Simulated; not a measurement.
# TiSi: magnetic states

Aim, for TiSi: find which magnetic order is lowest.

Method: DFT PBEsol, scalar-relativistic, plane waves, PAW for the base; runs at other levels say so in their headings and inputs.

3 further runs of the same task are left out: 1 for a known fault of the program, 2 set aside as unsound or not needed.

### Step 1. Starting point

Symmetry: F-43m, No. 216, cubic system. The conventional cell has a = 5.720 Å, b = 5.720 Å, c = 5.720 Å, α = 90.00°, β = 90.00°, γ = 90.00°. Around Ti (site symmetry -43m) lie 4 Si at 2.48 Å. Around Si (site symmetry -43m) lie 4 Ti at 2.48 Å.

As a file:

```xyz
2
Lattice="0.0000 2.8599 2.8599 2.8599 0.0000 2.8599 2.8599 2.8599 0.0000" Properties=species:S:1:pos:R:3 pbc="T T T"
Ti    0.0000    0.0000    0.0000
Si    1.4299    1.4299    1.4299
```

It is the result of an earlier relaxation at this level (volume 23.39 Å³/atom; gap on the mesh: 0.04 eV).

The structure is invented: a known structure type filled with these elements, not a reported compound.

### Step 2. Start: large parallel starting moments

Contents of input.yaml:

```yaml
crystal:
  lattice:
    - [0.0, 2.8598503718, 2.8598503718]
    - [2.8598503718, 0.0, 2.8598503718]
    - [2.8598503718, 2.8598503718, 0.0]
  atoms:
    - { symbol: Ti, position: [0.0, 0.0, 0.0], spin: 2.5 }
    - { symbol: Si, position: [0.25, 0.25, 0.25] }
basis:
  ecutwfc: 420
kpoints:
  mp_grid: { grid: [12, 12, 12] }
hamiltonian:
  xc: pbesol
scf:
  occupations: { method: gaussian, width: 0.1 }
  lower_state_search: "off"
output:
  forces: true
  stress: true
  eigenvalues: true
  populations: true
magnetization:
  spin_polarized: true
```

The run is started by

```console
$ dft run input.yaml --threads 1 --pin off --max-ram 2560MiB --backend cpu --events-out ev --progress --plain --runs-dir out
```

Output, shortened:

```text
Warning: RAYON_NUM_THREADS=1 ignored (pool sized by the plan → 1); use --threads N
[...]
Pseudopotentials: kind: paw
Pseudopotential: Ti, paw, valence charge 12, recommended cutoff 420 eV (normal), Ti.paw
Pseudopotential: Si, paw, valence charge 4, recommended cutoff 420 eV (normal), Si.paw
Functional definition: PBEsol
[...]
Crystal: 2 atoms, lattice volume = 46.780 Å³
Basis set: ecut = 420 eV, 941 PW (Γ), exchange–correlation on 60×60×60 points (8 copies of the dense FFT grid, shifted against one another)
Bands: 14, of which v1, the nominal top of the filled ones, is band 8 counted from 1 (7 counted from 0)
Symmetry: 24 space group operations
Space group: F-43m (ITA 216), of the structure as read, at distance tolerance 3.6e-5 Å
Magnetic group: BNS 216.74 (UNI 1576), of the structure as read, at distance tolerance 3.6e-5 Å
k-points: 72 of 1728 (time reversal used)
[...]
Starting moments: Σ|m| = 2.5 μB on 1 of 2 sites
[...]
SCF iter   1: F=—  HF=-3093.444053 eV  |F-HF|=—  |Δ(HF+E_count)|=         —  Δρ=1.05e-1 (↑1.05e-1 ↓6.93e-2)  dr2=2.02e0  dr2_m=3.04e0  M=0.269 μB ∫|m|=0.593 μB  β_m=0.30  ethr=3.10e-3  ⟨swp⟩=5.2  Hψ=11592  notcnv=0
[...]
spin=Collinear: Kerker preconditioning applied to the charge; magnetization (m = ρ↑ − ρ↓) channel mixes plain (no charge-response kernel on spin).
[...]
spin-set hold released at iteration 7 (site moments contracting): the magnetisation degrees of freedom join the quasi-Newton model from the next iteration; the mixer history was flushed
[...]
SCF iter  16: F=-3094.038917 eV  HF=-3094.038917 eV  |F-HF|=3.64e-12  |Δ(HF+E_count)|=  1.13e-10  Δρ=7.56e-8 (↑7.53e-8 ↓7.56e-8)  dr2=3.92e-12  dr2_m=1.81e-12  M=-0.000 μB ∫|m|=0.000 μB  ethr=1.00e-12  ⟨swp⟩=1.0  Hψ=4989  notcnv=0
WARN: the starting moments were not kept: the SCF closed with an absolute magnetisation of 3.7e-6 μB, where they sum to 2.5 μB in size (1 site). That is at most 0.1 of that sum. Measured as dr2_m measures the in/out step, that magnetisation stands 1.2e-12 eV from none, at or under the [...]
SCF converged after 16 iterations
Magnetization: -0.0000 μB (8.0000 up, 8.0000 down)
Absolute magnetization: 0.0000 μB (∫|ρ↑−ρ↓|, with the PAW one-centre terms)
Spin contamination: 0.0000 ħ² per cell (⟨S²⟩ above its minimum at these occupations)
Per-site moments (μB) at R_I (Å): [(-2.2470195579961278e-7, 1.0216400176129834), (9.66505070195373e-7, 1.0216400176129834)]
Free energy (F): -3094.038917 eV
[...]
E sigma→0 (E₀):  -3094.037957 eV
Entropy (-TS):   -0.001920 eV (-0.960 meV/atom)
Fermi energy:    6.174841 eV
[...]
--- Forces (eV/Å), atoms counted from 1 ---
  atom   1  Ti     0.00000000    -0.00000000    -0.00000000
  atom   2  Si     0.00000000    -0.00000000     0.00000000
[...]
--- Stress (GPa, compression-positive) ---
        0.040415      -0.000000      -0.000000
       -0.000000       0.040415       0.000000
       -0.000000       0.000000       0.040415
  P = ⅓ Tr σ = 0.0404 GPa (0.404 kbar)
--- Band table (eV; the first three rows and the last of 144) ---
  k-point 0 ↑: bands = ["-50.4566", "-26.8183", "-26.8183", "-26.8183", "-1.8610", "5.1598", "5.1598", "5.1598", "7.2053", "7.2053", "11.9277", "12.5262", "12.5262", "12.5262"]
[...]
--- Löwdin populations: 2 sites ---
  site symbol       q [e]    m [muB]
     0     Ti     11.2296    -0.0000
     1     Si      4.7065     0.0000
  spilling = 0.003992 (of n_electrons = 16.000000)
```

It took 16 s on 1 thread of Arm Neoverse V2, shared host; peak memory 0.4 GiB.

Read-out: -1547.0190 eV/atom at zero smearing, pressure 0.04 GPa and a gap of 0.04 eV on the mesh. The moments have vanished. The log warns that the starting moments were lost.

### Step 3. Magnetic start: antiferromagnetic, doubled cell, propagation vector (0, 0, 1/2)

Contents of input.yaml:

```yaml
crystal:
  lattice:
    - [0.0, 2.8598503718, 2.8598503718]
    - [2.8598503718, 0.0, 2.8598503718]
    - [5.7197007436, 5.7197007436, 0.0]
  atoms:
    - { symbol: Ti, position: [1.0, 0.0, 0.0], spin: 1.0 }
    - { symbol: Si, position: [0.25, 0.25, 0.125] }
    - { symbol: Ti, position: [1.0, 0.0, 0.5], spin: -1.0 }
    - { symbol: Si, position: [0.25, 0.25, 0.625] }
basis:
  ecutwfc: 420
kpoints:
  mp_grid: { grid: [12, 12, 6] }
hamiltonian:
  xc: pbesol
scf:
  occupations: { method: gaussian, width: 0.1 }
  lower_state_search: "off"
output:
  forces: true
  stress: true
  eigenvalues: true
  populations: true
  write_density: true
  write_potential: true
  elf: true
  volumetric_format: npy
magnetization:
  spin_polarized: true
```

The run is started by

```console
$ dft run input.yaml --threads 1 --pin off --max-ram 2560MiB --backend cpu --events-out ev --progress --plain --runs-dir out
```

Output:

```text
Warning: RAYON_NUM_THREADS=1 ignored (pool sized by the plan → 1); use --threads N
Engine: dft, aarch64-unknown-linux-gnu
Pseudopotentials: kind: paw
Pseudopotential: Ti, paw, valence charge 12, recommended cutoff 420 eV (normal), Ti.paw
Pseudopotential: Si, paw, valence charge 4, recommended cutoff 420 eV (normal), Si.paw
Functional definition: PBEsol
  exchange = pbesol_x
  correlation = pbesol_c
Crystal: 4 atoms, lattice volume = 93.560 Å³
Basis set: ecut = 420 eV, 1853 PW (Γ), exchange–correlation on 60×60×120 points (8 copies of the dense FFT grid, shifted against one another)
Bands: 21, of which v1, the nominal top of the filled ones, is band 16 counted from 1 (15 counted from 0)
Symmetry: 6 space group operations
Space group: R3m (ITA 160), of the structure as read, at distance tolerance 4.5e-5 Å
Magnetic group: BNS 160.68 (UNI 1298), of the structure as read, at distance tolerance 4.5e-5 Å
k-points: 98 of 864 (time reversal used)
Non-local potential: Ti, projectors of the file, l = 0: 3, l = 1: 2, l = 2: 3, l = 3: 1
Non-local potential: Si, projectors of the file, l = 0: 2, l = 1: 2, l = 2: 2
PAW form: soft (Blöchl's): semilocal exchange-correlation on the pseudo side does not see the compensation charge
PAW frozen core: Ti, regenerated for the run's functional, and the local potential with it (the file was generated under x = pbe(κ = 0.804, μ = 0.2195149727645171), c = pbe(β = 0.06672455060314922))
PAW frozen core: Si, regenerated for the run's functional, and the local potential with it (the file was generated under x = pbe(κ = 0.804, μ = 0.2195149727645171), c = pbe(β = 0.06672455060314922))
PAW one-centre angular grid: Ti, 590 points (default); XC on 64 Gauss nodes
PAW one-centre angular grid: Si, 110 points (default); XC on 64 Gauss nodes
Initial density: superposition of atomic densities (chi_scale 0.1, normalization cell)
Starting moments: Σ|m| = 2 μB on 2 of 4 sites
Starting magnetic order: antiferromagnet; a translation exchanges its spin sublattices: spin-degenerate at every k-point
Initial wavefunctions: pseudopotential atomic-orbital guess
Functional: x = pbesol(κ = 0.804, μ = 0.12345679012345678), c = pbesol(β = 0.046)
SCF iter   1: F=—  HF=-6188.748146 eV  |F-HF|=—  |Δ(HF+E_count)|=         —  Δρ=4.30e-2 (↑4.30e-2 ↓4.30e-2)  dr2=4.75e0  dr2_m=8.09e-1  M=0.000 μB ∫|m|=0.685 μB  β_m=0.30  ethr=3.10e-3  ⟨swp⟩=5.6  Hψ=9856  notcnv=0
preconditioner: auto → Resta (q_TF=auto, 2.282 Å⁻¹)  ε∞=14.3  [insulator: Δε(μ)=0.499 eV  Ē_g=4.207 eV  σ=0.100 eV  W_gap=1.00  n_scr=22 (ndim 8)  ℏωp=15.4 eV  f_vac=0.000  D(μ)=0.00/eV (n_scr^D=0)  ε∞_Penn≈14.3]
spin=Collinear: Resta preconditioning applied to the charge; magnetization (m = ρ↑ − ρ↓) channel mixes plain (no charge-response kernel on spin).
SCF iter   2: F=—  HF=-6188.115850 eV  |F-HF|=—  |Δ(HF+E_count)|=   6.32e-1  Δρ=2.50e-2 (↑2.50e-2 ↓2.50e-2)  dr2=8.72e-1  dr2_m=3.54e-1  M=0.000 μB ∫|m|=0.741 μB  β_m=0.30  ethr=3.10e-3  ⟨swp⟩=3.9  Hψ=4983  notcnv=0  defer=72
SCF iter   3: F=—  HF=-6188.053862 eV  |F-HF|=—  |Δ(HF+E_count)|=   6.20e-2  Δρ=1.77e-2 (↑1.77e-2 ↓1.77e-2)  dr2=3.27e-1  dr2_m=1.95e-1  M=0.000 μB ∫|m|=0.686 μB  β_m=0.30  ethr=2.73e-3  ⟨swp⟩=2.1  Hψ=2575  notcnv=0  defer=72
SCF iter   4: F=—  HF=-6188.021595 eV  |F-HF|=—  |Δ(HF+E_count)|=   3.23e-2  Δρ=1.27e-2 (↑1.27e-2 ↓1.27e-2)  dr2=2.00e-2  dr2_m=1.32e-1  M=0.000 μB ∫|m|=0.578 μB  β_m=0.30  ethr=1.02e-3  ⟨swp⟩=2.2  Hψ=3148  notcnv=0  defer=72
SCF iter   5: F=—  HF=-6188.037182 eV  |F-HF|=—  |Δ(HF+E_count)|=   1.56e-2  Δρ=9.79e-3 (↑9.79e-3 ↓9.79e-3)  dr2=4.65e-3  dr2_m=8.08e-2  M=0.000 μB ∫|m|=0.511 μB  β_m=0.30  ethr=6.24e-5  ⟨swp⟩=3.1  Hψ=4441  notcnv=0  defer=49
SCF iter   6: F=—  HF=-6188.049293 eV  |F-HF|=—  |Δ(HF+E_count)|=   1.21e-2  Δρ=7.92e-3 (↑7.92e-3 ↓7.92e-3)  dr2=8.49e-4  dr2_m=5.37e-2  M=0.000 μB ∫|m|=0.440 μB  β_m=0.30  ethr=1.45e-5  ⟨swp⟩=2.1  Hψ=3617  notcnv=0  defer=44
SCF iter   7: F=—  HF=-6188.057674 eV  |F-HF|=—  |Δ(HF+E_count)|=   8.38e-3  Δρ=6.41e-3 (↑6.41e-3 ↓6.41e-3)  dr2=1.18e-4  dr2_m=3.52e-2  M=0.000 μB ∫|m|=0.383 μB  β_m=0.30  ethr=2.65e-6  ⟨swp⟩=2.2  Hψ=3028  notcnv=0  defer=40
SCF iter   8: F=—  HF=-6188.063328 eV  |F-HF|=—  |Δ(HF+E_count)|=   5.65e-3  Δρ=5.26e-3 (↑5.26e-3 ↓5.26e-3)  dr2=4.46e-6  dr2_m=2.37e-2  M=0.000 μB ∫|m|=0.332 μB  β_m=0.30  ethr=3.70e-7  ⟨swp⟩=2.0  Hψ=3625  notcnv=0  defer=40
Mixer restart at iter 8: flushing history
spin-set hold released at iteration 8 (site moments contracting): the magnetisation degrees of freedom join the quasi-Newton model from the next iteration; the mixer history was flushed
SCF iter   9: F=—  HF=-6188.067304 eV  |F-HF|=—  |Δ(HF+E_count)|=   3.98e-3  Δρ=4.34e-3 (↑4.34e-3 ↓4.34e-3)  dr2=3.52e-6  dr2_m=1.61e-2  M=0.000 μB ∫|m|=0.288 μB  β_m=0.47  ethr=1.39e-8  ⟨swp⟩=3.0  Hψ=4445  notcnv=0  defer=40
SCF iter  10: F=—  HF=-6188.076068 eV  |F-HF|=—  |Δ(HF+E_count)|=   8.76e-3  Δρ=1.43e-3 (↑1.43e-3 ↓1.43e-3)  dr2=4.38e-5  dr2_m=1.75e-3  M=0.000 μB ∫|m|=0.125 μB  β_m=0.79  ethr=1.10e-8  ⟨swp⟩=4.9  Hψ=5646  notcnv=0  defer=40
SCF iter  11: F=—  HF=-6188.077757 eV  |F-HF|=—  |Δ(HF+E_count)|=   1.69e-3  Δρ=3.17e-4 (↑3.17e-4 ↓3.17e-4)  dr2=2.34e-4  dr2_m=4.54e-5  M=0.000 μB ∫|m|=0.030 μB  β_m=0.73  ethr=1.10e-8  ⟨swp⟩=4.8  Hψ=6014  notcnv=0  defer=39
SCF iter  12: F=—  HF=-6188.077784 eV  |F-HF|=—  |Δ(HF+E_count)|=   2.74e-5  Δρ=1.79e-4 (↑1.79e-4 ↓1.79e-4)  dr2=4.26e-5  dr2_m=2.04e-5  M=0.000 μB ∫|m|=0.021 μB  β_m=0.79  ethr=1.10e-8  ⟨swp⟩=3.1  Hψ=4434  notcnv=0  defer=39
SCF iter  13: F=—  HF=-6188.077831 eV  |F-HF|=—  |Δ(HF+E_count)|=   4.64e-5  Δρ=4.11e-5 (↑4.11e-5 ↓4.11e-5)  dr2=1.11e-6  dr2_m=1.25e-6  M=0.000 μB ∫|m|=0.005 μB  β_m=0.90  ethr=1.10e-8  ⟨swp⟩=3.2  Hψ=4172  notcnv=0  defer=39
iter 14 did not close the SCF: its close was put off for a magnetic moment that had not settled (scf_convergence_deferred on its scf_iter line)
SCF iter  14: F=-6188.077834 eV  HF=-6188.077834 eV  |F-HF|=2.33e-8  |Δ(HF+E_count)|=   3.40e-6  Δρ=5.16e-6 (↑5.16e-6 ↓5.16e-6)  dr2=1.21e-8  dr2_m=2.09e-8  M=0.000 μB ∫|m|=0.001 μB  β_m=0.95  ethr=3.13e-10  ⟨swp⟩=10.3  Hψ=15500  notcnv=0
iter 15 did not close the SCF: its close was put off for a magnetic moment that had not settled (scf_convergence_deferred on its scf_iter line)
SCF iter  15: F=-6188.077834 eV  HF=-6188.077834 eV  |F-HF|=4.72e-10  |Δ(HF+E_count)|=   6.11e-8  Δρ=7.43e-7 (↑7.43e-7 ↓7.43e-7)  dr2=9.71e-10  dr2_m=2.79e-10  M=0.000 μB ∫|m|=0.000 μB  β_m=0.97  ethr=3.79e-11  ⟨swp⟩=5.0  Hψ=10869  notcnv=0
SCF iter  16: F=-6188.077834 eV  HF=-6188.077834 eV  |F-HF|=0.00e0  |Δ(HF+E_count)|=  6.20e-10  Δρ=9.76e-8 (↑9.76e-8 ↓9.76e-8)  dr2=1.25e-11  dr2_m=5.23e-12  M=0.000 μB ∫|m|=0.000 μB  ethr=3.03e-12  ⟨swp⟩=3.9  Hψ=9997  notcnv=0
WARN: the starting moments were not kept: the SCF closed with an absolute magnetisation of 6.7e-6 μB, where they sum to 2 μB in size (2 sites). That is at most 0.1 of that sum. Measured as dr2_m measures the in/out step, that magnetisation stands 2.7e-12 eV from none, at or under the dr2_threshold of 1.0e-7 eV: it is no larger than a step whose dr2_m would equal this threshold. The system may hold no moment; this SCF shows only that its start led to no more than that. To try another start: raise the starting moments (crystal.atoms[].spin, magnetization.per_species, magnetization.initial_magnetization, or on a non-collinear deck that types none of these the spinor_matrix: blocks that start its atoms; where the total moment is fixed, keep their sum and leave initial_magnetization as it is; typed ones take the place of any that the run laid by itself, positive ones on a crystal's lanthanoids without a Hubbard term where scf.initial_density.shell_occupations: [] is typed) or, if the notice of its spin-set hold's release reads "site moments contracting" or "site moments show no strong build", lengthen the hold (scf.mixing.spin_hold: { on: { confirm: 4 } }). Each may lead to a state that holds a moment. A second SCF, from the converged charge density, with the starting moments and any scf.initial_density.shell_occupations laid on it anew, would have followed, and was not run: the deck does not ask for one (magnetization.retry_lost_moments is false, the default). To let it run, set magnetization.retry_lost_moments: true and run the deck again, where that key's refused combinations let it; where memory then withholds it, that run's warning says so.
SCF 1 converged in 16 iterations: F = -6188.077834 eV  dr2 = 1.25e-11
SCF converged after 16 iterations
Magnetization: 0.0000 μB (16.0000 up, 16.0000 down)
Absolute magnetization: 0.0000 μB (∫|ρ↑−ρ↓|, with the PAW one-centre terms)
Spin contamination: 0.0000 ħ² per cell (⟨S²⟩ above its minimum at these occupations)
Per-site moments (μB) at R_I (Å): [(-9.901837862116239e-7, 1.0216400176129834), (7.831842211443832e-9, 1.0216400176129834), (9.901837862116239e-7, 1.0216400176129834), (-7.831842211443764e-9, 1.0216400176129834)]
Free energy (F): -6188.077834 eV
Harris-Foulkes:  -6188.077834 eV  (|F-HF|=0.00e0)
Internal energy: -6188.073994 eV  (E = F + TS)
E sigma→0 (E₀):  -6188.075914 eV
Entropy (-TS):   -0.003841 eV (-0.960 meV/atom)
Fermi energy:    6.174842 eV
--- Per-component energies (eV) ---
  E_band       = -465.626416
  E_kinetic    = 619.417203
  E_local      = -2517.917360  (includes V_loc(G=0)·N_el)
  E_nonlocal   = 75.356715
  E_hartree    = 1017.555392
  E_xc         = -299.100093
  E_vxc        = -331.601372  (∫ρ·V_xc dr)
  E_paw        = -3043.091281  (= ΣΔE_a)
  E_vpaw       = -345.992798  (= ΣTr[D̂ρ^β])
  E_aug_tail   = 0.000221  (compensation charges beyond the density's cutoff)
  E_ewald      = -2040.636681
  E_core_change = 0.341890  (= ΣΔE_core)
  E_smearing   = -0.003841  (= −TS)
  E_closure    = 0.000000  (closes the sum)
  Σ components = -6188.077834   (vs F -6188.077834, Δ=0.00e0)
--- Forces (eV/Å), atoms counted from 1 ---
  atom   1  Ti    -0.00000044    -0.00000044     0.00000044
  atom   2  Si     0.00000078     0.00000078    -0.00000078
  atom   3  Ti    -0.00000044    -0.00000044     0.00000044
  atom   4  Si     0.00000078     0.00000078    -0.00000078
  max |Σ_I F_I| component: 6.92e-7 eV/Å
--- Stress (GPa, compression-positive) ---
        0.040422      -0.000003       0.000003
       -0.000003       0.040422       0.000003
        0.000003       0.000003       0.040422
  P = ⅓ Tr σ = 0.0404 GPa (0.404 kbar)
--- Band table (eV; the first three rows and the last of 196) ---
  k-point 0 ↑: bands = ["-50.4566", "-50.4551", "-26.8430", "-26.8221", "-26.8221", "-26.8183", "-26.8183", "-26.8183", "-1.8610", "-0.3017", "3.5075", "5.1598", "5.1598", "5.1598", "5.4241", "5.4241", "7.2053", "7.2053", "7.4619", "7.4619", "7.6739"]
  k-point 1 ↑: bands = ["-50.4565", "-50.4552", "-26.8414", "-26.8218", "-26.8218", "-26.8199", "-26.8185", "-26.8185", "-1.7830", "-0.4512", "3.6516", "5.0570", "5.1881", "5.1881", "5.4204", "5.4204", "7.1868", "7.1868", "7.3925", "7.3925", "7.8780"]
  k-point 2 ↑: bands = ["-50.4563", "-50.4555", "-26.8369", "-26.8245", "-26.8211", "-26.8211", "-26.8192", "-26.8192", "-1.5574", "-0.8075", "3.9971", "4.7819", "5.2605", "5.2605", "5.3988", "5.3988", "7.1552", "7.1552", "7.2566", "7.2566", "8.4696"]
  k-point 97 ↓: bands = ["-50.4547", "-50.4547", "-26.8379", "-26.8379", "-26.8322", "-26.8322", "-26.8250", "-26.8250", "0.1036", "0.1036", "4.1701", "4.1701", "4.6856", "4.6856", "5.8304", "5.8304", "6.6704", "6.6704", "7.2724", "7.2724", "7.8777"]
--- Löwdin populations: 4 sites ---
  site symbol       q [e]    m [muB]
     0     Ti     11.2296    -0.0000
     1     Si      4.7065     0.0000
     2     Ti     11.2296     0.0000
     3     Si      4.7065    -0.0000
  spilling = 0.003992 (of n_electrons = 32.000000)
```

Wall time 42 s (1 thread of Arm Neoverse V2, shared host); peak memory 0.49 GiB.

Site by site:

```csv
atom,Löwdin electrons
Ti1,11.23
Si2,4.71
Ti3,11.23
Si4,4.71
```

Density in a lattice plane of the grid's cell (edges 4.04 and 8.09 Å, at 0.000 of the third edge), which holds Ti.

Ten even steps from ' ' (0.04 e/Å³) to '@' (10.20 e/Å³):
```
####--                ::
......                  
                        
                        
                        
                        
                        
..                  ..::
**::                --##
@@##::              ::##
**##--                ::
..::..                  
                        
                        
                        
                        
                        
..                  ....
##::                --##
@@##::              ::##
```
Columns run along the first of these edges and rows up along the second, over one cell in 12 and 20 even steps from the bottom left corner. Atoms in the plane (fractional): Ti at (1.00, 1.00), Ti at (0.00, 0.50).

ELF in the same plane.

Ten even steps from ' ' (0.00) to '@' (0.81):
```
**++%%==  ::++**--..--%%
++****--    ..::::..  ..
::::--::::::........::::
##%%%%%%%%##++--....--**
@@@@@@@@@@@@%%**::..::**
##@@@@@@%%@@@@%%--....--
::##@@@@%%@@@@@@==......
++--**@@@@@@@@@@==--**##
++**--++@@@@@@%%====##++
  ==##::==%%%%%%==::**==
++++%%==  --++++--..--##
++****--    ::::::..  ::
::----::::::::......::::
##%%%%%%%%##++--....--**
@@@@@@@@@@@@%%**::..::**
##@@@@@@%%@@@@%%--..  --
::##@@@@%%@@@@@@==......
++::**@@@@@@@@@@==--**##
**##--++@@@@@@%%====##++
  ==##::==%%@@%%==::##==
```
Columns run along the first of these edges and rows up along the second, over one cell in 12 and 20 even steps from the bottom left corner. Atoms in the plane (fractional): Ti at (1.00, 1.00), Ti at (0.00, 0.50).

Both are smooth fields of the valence electrons: close to the nuclei they are not physical.

Outside the cores ELF peaks at 0.85 on the Si–Ti line, 0.9 Å from Si.

This run gives -1547.0190 eV/atom at zero smearing, pressure 0.04 GPa and a gap of 0.04 eV on the mesh. The moments have vanished. The log warns that the starting moments were lost.

### Step 4. Which state is lowest

All runs keep the base geometry. A propagation vector, in units of the reciprocal vectors, doubles the cell. Energies are extrapolated to zero smearing. The moments by site are integrated in spheres around the atoms, sized by the neighbour distance.

```csv
start,ends,energy above the lowest (meV/atom),site moments (μB),gap on the mesh (eV),pressure (GPa),CPU time
no spin,non-magnetic (imposed),0.00,none,0.04,0.0,11 s
large parallel starting moments,non-magnetic,0.00,none over 0.05,0.04,0.0,16 s
"antiferromagnetic, doubled cell, propagation vector (0, 0, 1/2)",non-magnetic,0.00,none over 0.05,0.04,0.0,42 s
```

[end of part 1 of 2]
